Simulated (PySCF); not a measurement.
# CH4F2GeO (SMILES [CH3][Ge]([OH])([F])[F]): levels of theory compared

We compute a comparison of 6 runs (HF/3-21G, HF/pcseg-1, B3LYP/STO-3G, B3LYP/6-31G*, PBE0/def2-SVP, MP2/def2-SVP) of CH4F2GeO. 

The results are computed with PySCF 2.14.0.

**1. The system as given**

CH4F2GeO: 9 atoms, total charge 0, spin state singlet. As SMILES, `[CH3][Ge]([OH])([F])[F]`. The coordinates come from a PBE0-D4/def2-TZVP relaxation. This is one conformer, not always the lowest.

Bond lengths: C1–Ge2 1.911 Å, Ge2–O3 1.747 Å, Ge2–F4 1.727 Å, Ge2–F5 1.727 Å, C1–H6 1.090 Å, C1–H7 1.090 Å, C1–H8 1.089 Å, O3–H9 0.961 Å. Some angles: C1–Ge2–O3 112.4°, C1–Ge2–F4 112.2°, C1–Ge2–F5 112.3°, O3–Ge2–F4 108.3°, O3–Ge2–F5 108.3°, F4–Ge2–F5 102.8°, Ge2–C1–H6 109.4°, Ge2–C1–H7 109.4°, Ge2–C1–H8 109.3°, Ge2–O3–H9 113.6°.

**2. Energy and gradient at HF/3-21G (run 1)**

File job.py:

```python
from pyscf import gto

system = gto.M(
    atom='''
C     -2.441715    -0.585437    -0.387205
Ge     1.023854     0.423488    -0.258326
O      2.496139    -0.482069     2.555477
F      2.752008    -0.775544    -2.752575
F      1.387815     3.646605    -0.613216
H     -3.463679     0.278735     1.177488
H     -2.562658    -2.635412    -0.238861
H     -3.264124     0.027401    -2.172051
H      4.239790     0.014551     2.656766
''',
    charge=0,
    unit='bohr',
    max_memory=1860,
    spin=0,
    basis='3-21g',
    verbose=4,
)

mf = system.RHF()
mf.conv_tol = 1e-10
mf.kernel()
if not mf.converged:
    mf = mf.newton().run(mf.mo_coeff, mf.mo_occ)

e_final = mf.e_tot
print('E = %.10f Eh' % e_final)
grad = mf.nuc_grad_method().kernel()
mf.analyze()
```

Started as:

```console
$ OMP_NUM_THREADS=1 python job.py
```

The program printed:

```text
PySCF version 2.14.0

[... 85 lines left out ...]
MO #1   energy= -402.835651549548  occ= 2
[... 12 lines left out ...]
MO #14  energy= -1.68193579167835  occ= 2
[... 12 lines left out ...]
MO #27  energy= -0.614858946642591 occ= 2
[... 12 lines left out ...]
MO #40  energy= 0.306012851046159  occ= 0
[... 12 lines left out ...]
MO #53  energy= 1.35671802516699   occ= 0
[... 12 lines left out ...]
MO #66  energy= 3.90692292530007   occ= 0
[... 78 lines left out ...]
Dipole moment(X, Y, Z, Debye): -1.29019, -0.76338,  0.76949
```

It took 5.4 s on 1 thread of Intel Xeon at 2.70GHz, shared host; peak memory 0.14 GiB.

**3. Energy and forces at HF/pcseg-1 (run 2)**

File calc.py:

```python
import pyscf.grad
from pyscf import gto, scf

mol = gto.Mole()
mol.atom = '''
C     -2.441715    -0.585437    -0.387205
Ge     1.023854     0.423488    -0.258326
O      2.496139    -0.482069     2.555477
F      2.752008    -0.775544    -2.752575
F      1.387815     3.646605    -0.613216
H     -3.463679     0.278735     1.177488
H     -2.562658    -2.635412    -0.238861
H     -3.264124     0.027401    -2.172051
H      4.239790     0.014551     2.656766
'''
mol.max_memory = 1860
mol.verbose = 4
mol.unit = 'bohr'
mol.basis = 'pcseg-1'
mol.build()

mf = scf.RHF(mol)
mf.conv_tol = 1e-10
mf.kernel()
if not mf.converged:
    mf = mf.newton().run(mf.mo_coeff, mf.mo_occ)

etot = mf.e_tot
print('E = %.10f Eh' % etot)
grad = mf.Gradients().kernel()
dip = mf.dip_moment()
pop, q = mf.mulliken_pop()
```

Started as:

```console
$ OMP_NUM_THREADS=1 python calc.py
```

The program printed:

```text
PySCF version 2.14.0

[... 65 lines left out ...]
converged SCF energy = -2389.05044717985
[... 12 lines left out ...]
Dipole moment(X, Y, Z, Debye): -1.71171, -0.97803,  0.94122
[... 113 lines left out ...]
charge of    8H =      0.26765
```

It took 28 s on 1 thread of Intel Xeon at 2.70GHz, shared host; peak memory 0.23 GiB.

Runs 3 to 5 aren't shown in full; the table further down has their settings and results.

**4. Energy and gradient at MP2/def2-SVP (run 6)**

File calc.py:

```python
import pyscf.grad
from pyscf import gto, mp

mol = gto.Mole()
mol.atom = '''
C   -1.292100  -0.309800  -0.204900
Ge   0.541800   0.224100  -0.136700
O    1.320900  -0.255100   1.352300
F    1.456300  -0.410400  -1.456600
F    0.734400   1.929700  -0.324500
H   -1.832900   0.147500   0.623100
H   -1.356100  -1.394600  -0.126400
H   -1.727300   0.014500  -1.149400
H    2.243600   0.007700   1.405900
'''
mol.max_memory = 1860
mol.charge = 0
mol.verbose = 4
mol.basis = 'def2-svp'
mol.build()

mf = mol.RHF()
mf.conv_tol = 1e-10
mf.kernel()
if not mf.converged:
    mf = mf.newton().run(mf.mo_coeff, mf.mo_occ)

pt = mp.MP2(mf, frozen=13).run()
e_tot = pt.e_tot
print('E(%s) = %.9f' % ('MP2', e_tot))
grad = pt.Gradients().kernel()
mf.analyze()
```

Started as:

```console
$ OMP_NUM_THREADS=1 python calc.py
```

The program printed:

```text
PySCF version 2.14.0

[... 99 lines left out ...]
MO #8   energy= -20.576356226207   occ= 2
[... 19 lines left out ...]
MO #28  energy= -0.634150143253128 occ= 2
[... 19 lines left out ...]
MO #48  energy= 0.586168488713843  occ= 0
[... 19 lines left out ...]
MO #68  energy= 1.58033304316259   occ= 0
[... 19 lines left out ...]
MO #88  energy= 2.82690234169774   occ= 0
[... 19 lines left out ...]
MO #108 energy= 4.09136150122904   occ= 0
[... 120 lines left out ...]
Dipole moment(X, Y, Z, Debye): -1.55362, -0.92434,  0.93135
```

It took 42 s on 1 thread of Intel Xeon at 2.70GHz, shared host; peak memory 1.4 GiB.

**5. Overview of the runs**

| run | level | integration grid | frozen core orbitals | energy (Eh) | dipole moment (D) of the reference | HOMO energy (eV) | LUMO energy (eV) | wall time |
| --- | --- | --- | --- | --- | --- | --- | --- | --- |
| 1 | HF/3-21G | – | – | -2377.757894 | 1.69 | -13.53 | 4.68 | 5.4 s |
| 2 | HF/pcseg-1 | – | – | -2389.050447 | 2.18 | -13.92 | 3.39 | 28 s |
| 3 | B3LYP/STO-3G | 5 | – | -2364.053890 | 0.15 | -3.84 | 5.28 | 28 s |
| 4 | B3LYP/6-31G* (spherical functions) | 5 | – | -2392.281236 | 1.76 | -9.05 | 0.06 | 64 s |
| 5 | PBE0/def2-SVP | 5 | – | -2391.456898 | 1.88 | -9.53 | 0.40 | 74 s |
| 6 | MP2/def2-SVP | – | 13 | -2389.841196 | 2.03 | -13.81 | 3.75 | 42 s |

**6. Outcome**

| quantity | value |
| --- | --- |
| run 6: total energy | -2389.84120 Eh |
| run 6: dipole moment (Hartree–Fock density) | 2.03 D |
| run 6: HOMO energy (Hartree–Fock orbitals) | -13.81 eV |
| run 6: LUMO energy (Hartree–Fock orbitals) | 3.75 eV |
| run 6: HOMO–LUMO gap (Hartree–Fock orbitals) | 17.56 eV |
| run 6: correlation energy (13 core orbitals frozen) | -929.4 mEh |
| run 6: largest force on an atom | 0.376 eV/Å |

Over runs 1, 2, 3, 4, 5 the dipole moment (its size) runs from 0.15 D (B3LYP/STO-3G) to 2.18 D (HF/pcseg-1). The two ends differ in method and basis. Over runs 1, 2, 3, 4, 5 the HOMO–LUMO gap runs from 9.11 eV (B3LYP/6-31G*) to 18.21 eV (HF/3-21G). Totals of different functionals can't be ranked against each other. In run 3 the basis is minimal, so the values are rough. All runs together took 4 min, the longest 74 s.
